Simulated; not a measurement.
# TePt: one candidate structure

Where does TePt go from the start given, AuCd (B19) type (Pmma, No. 51)?

Computed with an electronic-structure code (DFT PBE, scalar-relativistic, plane waves, PAW, unless a step's input says otherwise).

## Step 1: The system as given

It takes space group Pmma (No. 51, orthorhombic). Conventional cell: a = 5.018 Å, b = 3.321 Å, c = 5.124 Å, α = 90.00°, β = 90.00°, γ = 90.00°. Around Te (site symmetry mm2) lie 8 Pt at 3.05 to 3.08 Å and 4 Te at 3.16 to 3.32 Å. Around Pt (site symmetry mm2) lie 8 Te at 3.05 to 3.08 Å and 4 Pt at 3.16 to 3.32 Å.

As a file:

```xyz
4
Lattice="5.0183 0.0000 0.0000 0.0000 3.3209 0.0000 0.0000 0.0000 5.1237" Properties=species:S:1:pos:R:3 pbc="T T T"
Te    3.7637    0.0000    3.5200
Te    1.2546    0.0000    1.6037
Pt    3.7637    1.6605    0.9633
Pt    1.2546    1.6605    4.1605
```

## Step 2: A first look at the start

Input file input.yaml:

```yaml
crystal:
  lattice:
    - [5.0182910876, 0.0, 0.0]
    - [0.0, 3.3209279256, 0.0]
    - [0.0, 0.0, 5.123717371]
  atoms:
    - { symbol: Te, position: [0.75, 0.0, 0.687] }
    - { symbol: Te, position: [0.25, 0.0, 0.313] }
    - { symbol: Pt, position: [0.75, 0.5, 0.188] }
    - { symbol: Pt, position: [0.25, 0.5, 0.812] }
basis:
  ecutwfc: 420
kpoints:
  mp_grid: { grid: [4, 6, 4] }
hamiltonian:
  xc: pbe
scf:
  occupations: { method: gaussian, width: 0.1 }
  lower_state_search: "off"
output:
  forces: true
  stress: true
  eigenvalues: true
```

Launch:

```
> dft run input.yaml --threads 1 --pin off --max-ram 2560MiB --backend cpu --events-out ev --progress --plain --runs-dir out
```

Output, shortened:

```text
[...]
SCF converged after 7 iterations
Free energy (F): -39004.840171 eV
[...]
E sigma→0 (E₀):  -39004.833840 eV
Entropy (-TS):   -0.012663 eV (-3.166 meV/atom)
Fermi energy:    16.293772 eV
[...]
--- Forces (eV/Å), atoms counted from 1 ---
  atom   1  Te     0.00000000     0.00000000     1.05195813
  atom   2  Te     0.00000000     0.00000000    -1.05195813
  atom   3  Pt     0.00000000     0.00000000    -0.23956474
  atom   4  Pt     0.00000000     0.00000000     0.23956474
[...]
--- Stress (GPa, compression-positive) ---
       -3.827740       0.000000       0.000000
        0.000000      -3.518069       0.000000
        0.000000       0.000000      -5.488897
  P = ⅓ Tr σ = -4.2782 GPa (-42.782 kbar)
--- Band table (eV; the first three rows and the last of 36) ---
[...]
```

Wall time 12 s (1 thread of Arm Neoverse N1, shared host); peak memory 0.39 GiB.

Read-out: pressure -4.3 GPa, largest force 1.05 eV/Å, gap on this mesh none (metal). Stress or forces are large, so a loose relaxation on a coarse mesh comes first.

## Step 3: A loose first relaxation

Edit input.yaml of step 2 so:

```diff
@@ -23 +23,6 @@
   eigenvalues: true
+relax:
+  adjacent_minimum: "off"
+  f_tol: 0.04
+  max_steps: 70
+  cell: { stress_tol: 0.4 }
```

Launch:

```
> dft run input.yaml --threads 1 --pin off --max-ram 2560MiB --backend cpu --events-out ev --progress --plain --runs-dir out
```

Output:

```text
Warning: RAYON_NUM_THREADS=1 ignored (pool sized by the plan → 1); use --threads N
Engine: dft, aarch64-unknown-linux-gnu
Pseudopotentials: kind: paw
Pseudopotential: Te, paw, valence charge 16, recommended cutoff 420 eV (normal), Te.paw
Pseudopotential: Pt, paw, valence charge 18, recommended cutoff 420 eV (normal), Pt.paw
Functional definition: PBE
  parameter kappa = 0.804
  parameter beta = 0.06672455060314922
  exchange = pbe_x(kappa = kappa, mu = beta*pi^2/3)
  correlation = pbe_c(beta = beta)
Crystal: 4 atoms, lattice volume = 85.389 Å³
Basis set: ecut = 420 eV, 1671 PW (Γ), exchange–correlation on 72×48×72 points (8 copies of the dense FFT grid, shifted against one another)
Bands: 41, of which v1, the nominal top of the filled ones, is band 34 counted from 1 (33 counted from 0)
Symmetry: 8 space group operations
Space group: Pmma (ITA 51), of the structure as read, at distance tolerance 4.4e-5 Å
k-points: 36 of 96
Non-local potential: Te, projectors of the file, l = 0: 2, l = 1: 2, l = 2: 2, l = 3: 2
Non-local potential: Pt, projectors of the file, l = 0: 3, l = 1: 2, l = 2: 2, l = 3: 1
PAW form: soft (Blöchl's): semilocal exchange-correlation on the pseudo side does not see the compensation charge
PAW one-centre angular grid: Te, 590 points (default); XC on 64 Gauss nodes
PAW one-centre angular grid: Pt, 590 points (default); XC on 64 Gauss nodes
Initial density: superposition of atomic densities (neutral atoms: chi_scale 0, normalization atom), corrected by the library's trained network
Initial wavefunctions: pseudopotential atomic-orbital guess
Functional: x = pbe(κ = 0.804, μ = 0.2195149727645171), c = pbe(β = 0.06672455060314922)
SCF iter   1: F=—  HF=-39004.840247 eV  |F-HF|=—  |Δ(HF+E_count)|=         —  Δρ=4.08e-3  dr2=8.63e-3  ethr=1.77e-3  ⟨swp⟩=6.9  Hψ=5830  notcnv=0
preconditioner: auto → Kerker (q_TF=auto, 2.627 Å⁻¹)  [metal: Δε(μ)=0.020 eV  Ē_g=7.752 eV  σ=0.100 eV  W_gap=0.11  n_scr=30 (ndim 8)  ℏωp=22.7 eV  f_vac=0.000  D(μ)=2.50/eV (n_scr^D=18)]
SCF iter   2: F=—  HF=-39004.840224 eV  |F-HF|=—  |Δ(HF+E_count)|=   2.30e-5  Δρ=2.33e-3  dr2=3.38e-3  ethr=1.27e-5  ⟨swp⟩=2.0  Hψ=2079  notcnv=0
SCF iter   3: F=—  HF=-39004.840195 eV  |F-HF|=—  |Δ(HF+E_count)|=   2.97e-5  Δρ=3.16e-4  dr2=7.81e-5  ethr=4.97e-6  ⟨swp⟩=2.0  Hψ=1908  notcnv=0
SCF iter   4: F=—  HF=-39004.840173 eV  |F-HF|=—  |Δ(HF+E_count)|=   2.14e-5  Δρ=9.94e-5  dr2=9.95e-6  ethr=1.15e-7  ⟨swp⟩=2.2  Hψ=2086  notcnv=0
SCF iter   5: F=—  HF=-39004.840171 eV  |F-HF|=—  |Δ(HF+E_count)|=   1.97e-6  Δρ=2.66e-5  dr2=7.10e-7  ethr=1.46e-8  ⟨swp⟩=2.2  Hψ=1943  notcnv=0
SCF iter   6: F=—  HF=-39004.840171 eV  |F-HF|=—  |Δ(HF+E_count)|=   1.11e-8  Δρ=8.97e-6  dr2=1.04e-7  ethr=1.47e-10  ⟨swp⟩=9.3  Hψ=6675  notcnv=0
SCF iter   7: F=-39004.840171 eV  HF=-39004.840171 eV  |F-HF|=5.14e-9  |Δ(HF+E_count)|=   2.93e-9  Δρ=2.49e-6  dr2=9.93e-9  ethr=1.47e-10  ⟨swp⟩=4.0  Hψ=4562  notcnv=0
SCF 1 converged in 7 iterations: F = -39004.840171 eV  dr2 = 9.93e-9
relax step   1: F+E_penalty+E_count = -39004.84017135 eV  Δ(F+E_penalty+E_count) = +0.000e0 eV  max|allowed force component| = 1.052e0 eV/Å  Δτ_max = 0.0000 Å  P = -4.278 GPa  Ω = 85.389 Å³  (7 SCF iters, dr2 threshold 1.00e-7 eV, accepted)
Crystal: 4 atoms, lattice volume = 79.997 Å³
Basis set: ecut = 420 eV, 1571 PW (Γ), exchange–correlation on 72×48×72 points (8 copies of the dense FFT grid, shifted against one another)
Initial density: handed on by an earlier stage of this run
Initial wavefunctions: those handed on with the density
iter 1 solved again at ethr=1.14e-4 eV; its pass at ethr=3.10e-3 eV (dr2=7.76e-2 eV) is discarded
SCF iter   1: F=—  HF=-39005.165185 eV  |F-HF|=—  |Δ(HF+E_count)|=         —  Δρ=1.05e-2  dr2=8.13e-2  ethr=1.14e-4  ⟨swp⟩=1.9  Hψ=7239  notcnv=0
preconditioner: auto → Kerker (q_TF=auto, 2.655 Å⁻¹)  [metal: Δε(μ)=0.027 eV  Ē_g=8.315 eV  σ=0.100 eV  W_gap=0.15  n_scr=30 (ndim 8)  ℏωp=23.5 eV  f_vac=0.000  D(μ)=1.79/eV (n_scr^D=10)]
SCF iter   2: F=—  HF=-39005.153002 eV  |F-HF|=—  |Δ(HF+E_count)|=   1.22e-2  Δρ=5.83e-3  dr2=2.47e-2  ethr=1.14e-4  ⟨swp⟩=1.0  Hψ=1476  notcnv=0
SCF iter   3: F=—  HF=-39005.148848 eV  |F-HF|=—  |Δ(HF+E_count)|=   4.15e-3  Δρ=8.70e-4  dr2=5.11e-4  ethr=3.63e-5  ⟨swp⟩=2.0  Hψ=1878  notcnv=0
SCF iter   4: F=—  HF=-39005.148881 eV  |F-HF|=—  |Δ(HF+E_count)|=   3.31e-5  Δρ=2.14e-4  dr2=6.23e-5  ethr=7.51e-7  ⟨swp⟩=2.4  Hψ=2429  notcnv=0
SCF iter   5: F=—  HF=-39005.148873 eV  |F-HF|=—  |Δ(HF+E_count)|=   8.35e-6  Δρ=7.02e-5  dr2=6.89e-6  ethr=9.17e-8  ⟨swp⟩=2.6  Hψ=2369  notcnv=0
SCF iter   6: F=—  HF=-39005.148872 eV  |F-HF|=—  |Δ(HF+E_count)|=   1.00e-6  Δρ=2.26e-5  dr2=7.91e-7  ethr=1.01e-8  ⟨swp⟩=2.5  Hψ=2381  notcnv=0
SCF iter   7: F=-39005.148872 eV  HF=-39005.148872 eV  |F-HF|=6.40e-9  |Δ(HF+E_count)|=   1.01e-7  Δρ=5.65e-6  dr2=2.53e-8  ethr=5.88e-10  ⟨swp⟩=5.9  Hψ=5738  notcnv=0
SCF 2 converged in 7 iterations: F = -39005.148872 eV  dr2 = 2.53e-8
relax step   2: F+E_penalty+E_count = -39005.14887199 eV  Δ(F+E_penalty+E_count) = -3.087e-1 eV  max|allowed force component| = 2.173e-1 eV/Å  Δτ_max = 0.1949 Å  P = +3.595 GPa  Ω = 79.997 Å³  energy of the carried Pulay correction = +1.488e-3 eV  (7 SCF iters, dr2 threshold 4.00e-7 eV, accepted)
Crystal: 4 atoms, lattice volume = 83.957 Å³
Basis set: ecut = 420 eV, 1623 PW (Γ), exchange–correlation on 72×48×72 points (8 copies of the dense FFT grid, shifted against one another)
iter 1 solved again at ethr=9.94e-5 eV; its pass at ethr=3.10e-3 eV (dr2=6.76e-2 eV) is discarded
SCF iter   1: F=—  HF=-39005.207412 eV  |F-HF|=—  |Δ(HF+E_count)|=         —  Δρ=1.07e-2  dr2=6.80e-2  ethr=9.94e-5  ⟨swp⟩=1.9  Hψ=7299  notcnv=0
preconditioner: auto → Kerker (q_TF=auto, 2.634 Å⁻¹)  [metal: Δε(μ)=0.030 eV  Ē_g=8.122 eV  σ=0.100 eV  W_gap=0.17  n_scr=30 (ndim 8)  ℏωp=22.9 eV  f_vac=0.000  D(μ)=1.31/eV (n_scr^D=4)]
SCF iter   2: F=—  HF=-39005.195840 eV  |F-HF|=—  |Δ(HF+E_count)|=   1.16e-2  Δρ=6.09e-3  dr2=2.28e-2  ethr=9.94e-5  ⟨swp⟩=1.0  Hψ=1476  notcnv=0
SCF iter   3: F=—  HF=-39005.191063 eV  |F-HF|=—  |Δ(HF+E_count)|=   4.78e-3  Δρ=7.77e-4  dr2=5.94e-4  ethr=3.36e-5  ⟨swp⟩=2.0  Hψ=1913  notcnv=0
SCF iter   4: F=—  HF=-39005.191079 eV  |F-HF|=—  |Δ(HF+E_count)|=   1.63e-5  Δρ=2.11e-4  dr2=7.27e-5  ethr=8.74e-7  ⟨swp⟩=2.1  Hψ=1901  notcnv=0
SCF iter   5: F=—  HF=-39005.191056 eV  |F-HF|=—  |Δ(HF+E_count)|=   2.26e-5  Δρ=7.12e-5  dr2=6.40e-6  ethr=1.07e-7  ⟨swp⟩=2.3  Hψ=2188  notcnv=0
SCF iter   6: F=—  HF=-39005.191055 eV  |F-HF|=—  |Δ(HF+E_count)|=   1.24e-6  Δρ=2.19e-5  dr2=8.63e-7  ethr=9.42e-9  ⟨swp⟩=2.4  Hψ=2405  notcnv=0
SCF iter   7: F=-39005.191055 eV  HF=-39005.191055 eV  |F-HF|=1.23e-8  |Δ(HF+E_count)|=   1.15e-7  Δρ=5.96e-6  dr2=3.65e-8  ethr=5.88e-10  ⟨swp⟩=6.7  Hψ=6002  notcnv=0
SCF 3 converged in 7 iterations: F = -39005.191055 eV  dr2 = 3.65e-8
relax step   3: F+E_penalty+E_count = -39005.19105507 eV  Δ(F+E_penalty+E_count) = -4.218e-2 eV  max|allowed force component| = 3.737e-1 eV/Å  Δτ_max = 0.1593 Å  P = -1.531 GPa  Ω = 83.957 Å³  energy of the carried Pulay correction = +3.859e-4 eV  (7 SCF iters, dr2 threshold 4.00e-7 eV, accepted)
[... from here on, the SCF cycles and remarks between the steps are left out ...]
relax step   4: F+E_penalty+E_count = -39005.22748263 eV  Δ(F+E_penalty+E_count) = -3.643e-2 eV  max|allowed force component| = 6.610e-2 eV/Å  Δτ_max = 0.0689 Å  P = -0.872 GPa  Ω = 82.796 Å³  energy of the carried Pulay correction = +7.035e-4 eV  (6 SCF iters, dr2 threshold 4.00e-7 eV, accepted)
relax step   5: F+E_penalty+E_count = -39005.24057783 eV  Δ(F+E_penalty+E_count) = -1.310e-2 eV  max|allowed force component| = 5.915e-2 eV/Å  Δτ_max = 0.0235 Å  P = +0.520 GPa  Ω = 81.684 Å³  energy of the carried Pulay correction = +1.012e-3 eV  (6 SCF iters, dr2 threshold 4.00e-7 eV, accepted)
relax step   6: F+E_penalty+E_count = -39005.21872927 eV  Δ(F+E_penalty+E_count) = +2.185e-2 eV  max|allowed force component| = 4.346e-2 eV/Å  Δτ_max = 0.0937 Å  P = +3.329 GPa  Ω = 79.656 Å³  energy of the carried Pulay correction = +1.585e-3 eV  (6 SCF iters, dr2 threshold 4.00e-7 eV, rejected (line search))
relax step   7: F+E_penalty+E_count = -39005.25265795 eV  Δ(F+E_penalty+E_count) = -1.208e-2 eV  max|allowed force component| = 2.355e-2 eV/Å  Δτ_max = 0.0467 Å  P = +0.498 GPa  Ω = 81.475 Å³  energy of the carried Pulay correction = +1.070e-3 eV  (7 SCF iters, accepted)
relax step   8: F+E_penalty+E_count = -39005.25513394 eV  Δ(F+E_penalty+E_count) = -2.476e-3 eV  max|allowed force component| = 3.623e-2 eV/Å  Δτ_max = 0.0189 Å  P = +0.249 GPa  Ω = 81.565 Å³  energy of the carried Pulay correction = +1.045e-3 eV  (6 SCF iters, dr2 threshold 4.00e-7 eV, accepted)
relax step   9: F+E_penalty+E_count = -39005.25205108 eV  Δ(F+E_penalty+E_count) = +3.083e-3 eV  max|allowed force component| = 8.432e-2 eV/Å  Δτ_max = 0.1479 Å  P = -0.777 GPa  Ω = 82.079 Å³  energy of the carried Pulay correction = +9.019e-4 eV  (6 SCF iters, dr2 threshold 4.00e-7 eV, rejected (line search))
relax step  10: F+E_penalty+E_count = -39005.26289793 eV  Δ(F+E_penalty+E_count) = -7.764e-3 eV  max|allowed force component| = 3.002e-2 eV/Å  Δτ_max = 0.0739 Å  P = -0.263 GPa  Ω = 81.689 Å³  energy of the carried Pulay correction = +1.010e-3 eV  (8 SCF iters, accepted)
relax step  11: F+E_penalty+E_count = -39005.26460407 eV  Δ(F+E_penalty+E_count) = -1.706e-3 eV  max|allowed force component| = 4.225e-3 eV/Å  Δτ_max = 0.0399 Å  P = +0.024 GPa  Ω = 81.465 Å³  energy of the carried Pulay correction = +1.073e-3 eV  (6 SCF iters, dr2 threshold 4.00e-7 eV, accepted)
Initial wavefunctions: pseudopotential atomic-orbital guess (no wavefunctions were taken with the density)
iter 1 solved again at ethr=6.51e-8 eV; its pass at ethr=3.10e-3 eV (dr2=4.43e-5 eV) is discarded
SCF iter   1: F=—  HF=-39005.263324 eV  |F-HF|=—  |Δ(HF+E_count)|=         —  Δρ=2.27e-4  dr2=3.07e-6  ethr=6.51e-8  ⟨swp⟩=3.9  Hψ=9342  notcnv=0
preconditioner: auto → Resta (q_TF=auto, 2.647 Å⁻¹)  ε∞=9.0  [insulator: Δε(μ)=0.136 eV  Ē_g=8.218 eV  σ=0.100 eV  W_gap=0.66  n_scr=30 (ndim 8)  ℏωp=23.3 eV  f_vac=0.000  D(μ)=0.80/eV (n_scr^D=4)  ε∞_Penn≈9.0]
SCF iter   2: F=—  HF=-39005.263375 eV  |F-HF|=—  |Δ(HF+E_count)|=   5.08e-5  Δρ=1.15e-4  dr2=7.33e-7  ethr=4.52e-9  ⟨swp⟩=2.4  Hψ=2668  notcnv=0
SCF iter   3: F=—  HF=-39005.263400 eV  |F-HF|=—  |Δ(HF+E_count)|=   2.54e-5  Δρ=8.51e-6  dr2=8.87e-9  ethr=1.08e-9  ⟨swp⟩=2.0  Hψ=2695  notcnv=0
iter 4 did not close the SCF: its close was put off for the readings that it lacked (scf_convergence_deferred on its scf_iter line)
SCF iter   4: F=-39005.263400 eV  HF=-39005.263400 eV  |F-HF|=4.37e-11  |Δ(HF+E_count)|=   9.94e-8  Δρ=7.65e-7  dr2=2.64e-10  ethr=1.30e-11  ⟨swp⟩=2.0  Hψ=1978  notcnv=0
iter 5 did not close the SCF: its close was put off for the readings that it lacked (scf_convergence_deferred on its scf_iter line)
SCF iter   5: F=-39005.263400 eV  HF=-39005.263400 eV  |F-HF|=2.18e-11  |Δ(HF+E_count)|=  8.00e-11  Δρ=1.86e-7  dr2=2.24e-11  ethr=1.00e-12  ⟨swp⟩=2.9  Hψ=2382  notcnv=0
SCF iter   6: F=-39005.263400 eV  HF=-39005.263400 eV  |F-HF|=1.46e-11  |Δ(HF+E_count)|=  2.91e-11  Δρ=3.59e-8  dr2=1.48e-12  ethr=1.00e-12  ⟨swp⟩=2.9  Hψ=4190  notcnv=0
SCF 12 converged in 6 iterations: F = -39005.263400 eV  dr2 = 1.48e-12
relax step  12: F+E_penalty+E_count = -39005.26340040 eV  Δ(F+E_penalty+E_count) = +1.204e-3 eV  max|allowed force component| = 4.237e-3 eV/Å  Δτ_max = 0.0000 Å  P = +0.026 GPa  Ω = 81.465 Å³  stress off target by 8.12e-2 GPa  SCF on the basis re-selected at this cell (its energy is not comparable with the rows above)  (6 SCF iters)
basis re-selected at this cell: Δ(F+E_penalty+E_count) = +1.204e-3 eV, ΔP = +0.002 GPa vs the last step (what re-selecting the basis moved, of the pressure what is left beyond the Pulay correction that the steps carried, after the strain that the cell walked since its last selection, with what the two solves' SCF thresholds leave and, on support functions, any second-order correction that the steps lacked; it is no measure of the basis error at this ecutwfc). This SCF's stress stands 8.12e-2 GPa from its target on what of the cell is left free (relax.cell.stress_tol is 4.00e-1 GPa) and its largest allowed force component is 4.24e-3 eV/Å (relax.f_tol is 4.00e-2 eV/Å): within both
SCF converged after 6 iterations
Free energy (F): -39005.263400 eV
Harris-Foulkes:  -39005.263400 eV  (|F-HF|=1.46e-11)
Internal energy: -39005.259383 eV  (E = F + TS)
E sigma→0 (E₀):  -39005.261392 eV
Entropy (-TS):   -0.004017 eV (-1.004 meV/atom)
Fermi energy:    17.372371 eV
--- Per-component energies (eV) ---
  E_band       = -756.287440
  E_kinetic    = 1639.957567
  E_local      = -5175.172984  (includes V_loc(G=0)·N_el)
  E_nonlocal   = -218.536029
  E_hartree    = 2574.378270
  E_xc         = -772.652608
  E_vxc        = -814.502264  (∫ρ·V_xc dr)
  E_paw        = -28232.991685  (= ΣΔE_a)
  E_vpaw       = -1336.790425  (= ΣTr[D̂ρ^β])
  E_aug_tail   = 0.000165  (compensation charges beyond the density's cutoff)
  E_ewald      = -8820.242078
  E_smearing   = -0.004017  (= −TS)
  E_closure    = 0.000000  (closes the sum)
  Σ components = -39005.263400   (vs F -39005.263400, Δ=0.00e0)
--- Forces (eV/Å), atoms counted from 1 ---
  atom   1  Te     0.00000000     0.00000000     0.00047270
  atom   2  Te    -0.00000000     0.00000000    -0.00047270
  atom   3  Pt    -0.00000000     0.00000000     0.00423676
  atom   4  Pt     0.00000000     0.00000000    -0.00423676
  max |Σ_I F_I| component: 0.00e0 eV/Å
--- Stress (GPa, compression-positive) ---
       -0.020112       0.000000      -0.000000
        0.000000       0.081198       0.000000
       -0.000000       0.000000       0.017704
  P = ⅓ Tr σ = 0.0263 GPa (0.263 kbar)
--- Band table (eV; the first three rows and the last of 36) ---
  k-point 0: bands = ["-80.9112", "-80.9105", "-35.1944", "-35.1940", "-35.1764", "-35.1759", "-35.1533", "-35.1502", "-20.8203", "-20.8149", "-20.8063", "-20.7935", "-20.7900", "-20.7900", "-20.7836", "-20.7836", "-20.7790", "-20.7745", "2.8081", "5.3956", "11.5957", "11.5992", "12.8746", "13.0560", "13.0684", "14.1754", "14.1763", "14.8442", "14.8465", "14.8480", "15.3446", "15.6723", "15.9200", "16.0318", "16.0382", "16.9903", "17.7897", "18.0899", "24.2354", "24.2400", "25.3043"]
  k-point 1: bands = ["-80.9111", "-80.9106", "-35.1919", "-35.1913", "-35.1792", "-35.1785", "-35.1529", "-35.1507", "-20.8182", "-20.8090", "-20.8083", "-20.7911", "-20.7891", "-20.7888", "-20.7845", "-20.7843", "-20.7808", "-20.7805", "3.1600", "5.0442", "10.8434", "11.7935", "12.7984", "12.8285", "13.6318", "13.7700", "13.9278", "14.1564", "14.2677", "14.7411", "15.5424", "15.6302", "15.6491", "15.8869", "17.0906", "18.0341", "18.5414", "20.1511", "24.0335", "24.3580", "25.1648"]
  k-point 2: bands = ["-80.9108", "-80.9108", "-35.1859", "-35.1854", "-35.1853", "-35.1846", "-35.1519", "-35.1518", "-20.8133", "-20.8132", "-20.7949", "-20.7946", "-20.7868", "-20.7868", "-20.7862", "-20.7862", "-20.7857", "-20.7856", "4.0791", "4.0792", "11.2733", "11.2889", "12.2910", "12.2993", "13.7425", "13.7447", "13.7553", "13.7565", "14.4900", "14.5047", "15.5495", "15.5731", "15.6630", "15.7116", "18.4715", "18.4857", "21.0320", "21.0419", "23.4986", "23.5081", "26.2057"]
  k-point 35: bands = ["-80.9105", "-80.9105", "-35.1943", "-35.1943", "-35.1732", "-35.1732", "-35.1700", "-35.1700", "-20.8031", "-20.8031", "-20.7976", "-20.7976", "-20.7895", "-20.7895", "-20.7855", "-20.7855", "-20.7795", "-20.7795", "5.3578", "5.3578", "11.5685", "11.5685", "11.6004", "11.6004", "12.8380", "12.8380", "14.1831", "14.1831", "14.2086", "14.2086", "15.3837", "15.3837", "15.6656", "15.6656", "16.9370", "16.9370", "18.1689", "18.1689", "25.3979", "25.3981", "25.3981"]
--- Relaxed structure (11 steps of the walk, 9 accepted, 1 SCFs on fresh bases) ---
  F+E_penalty+E_count = -39005.26340040 eV   max|allowed force component| = 4.237e-3 eV/Å   (the final SCF, on the basis selected at the relaxed cell)
  cell:  # Å, volume = 81.4650 Å³
    - [4.858089030771846, 0.0, 0.0]
    - [0.0, 3.4537099973062664, 0.0]
    - [0.0, 0.0, 4.85533985764213]
  atoms:
    - { symbol: Te, position: [0.7500000000000001, 0.0, 0.7496564307089195] }
    - { symbol: Te, position: [0.25, 0.0, 0.2503435692910806] }
    - { symbol: Pt, position: [0.7500000000000001, 0.5, 0.24869325555438876] }
    - { symbol: Pt, position: [0.25, 0.5, 0.7513067444456114] }
```

Run time: 2.5 min. Hardware: 1 thread of Arm Neoverse N1, shared host; peak memory 0.41 GiB.

Relaxation path:

| step | E - E(step 1) (eV/cell) | largest force component (eV/Å) | pressure (GPa) | volume (Å³) |
| --- | --- | --- | --- | --- |
| 1 | 0.0000 | 1.0520 | -4.28 | 85.39 |
| 2 | -0.3087 | 0.2173 | 3.59 | 80.00 |
| 3 | -0.3509 | 0.3737 | -1.53 | 83.96 |
| 4 | -0.3873 | 0.0661 | -0.87 | 82.80 |
| 5 | -0.4004 | 0.0591 | 0.52 | 81.68 |
| 6 | -0.3786 | 0.0435 | 3.33 | 79.66 |
| 7 | -0.4125 | 0.0235 | 0.50 | 81.48 |
| 8 | -0.4150 | 0.0362 | 0.25 | 81.57 |
| 9 | -0.4119 | 0.0843 | -0.78 | 82.08 |
| 10 | -0.4227 | 0.0300 | -0.26 | 81.69 |
| 11 | -0.4244 | 0.0042 | 0.02 | 81.46 |
| 12 | -0.4232 | 0.0042 | 0.03 | 81.46 |

Step 1 is the start. Step 12 repeats the geometry before it on a plane-wave basis chosen anew for that cell, so its energy need not be comparable with the rows above. Steps 6, 9 were tried and not accepted.

|  | before | after | change |
| --- | --- | --- | --- |
| a (Å) | 5.018 | 4.858 | -3.2 % |
| b (Å) | 3.321 | 3.454 | +4.0 % |
| c (Å) | 5.124 | 4.855 | -5.2 % |
| volume (Å³/atom) | 21.35 | 20.37 | -4.6 % |
| shortest distance (Å) | 3.049 | 2.975 | -2.4 % |
| space group (0.01 Å) | Pmma | Pmma | same |

The run keeps the 8 symmetry operations of the start, so it could not have lowered the symmetry.

[end of part 1 of 2]
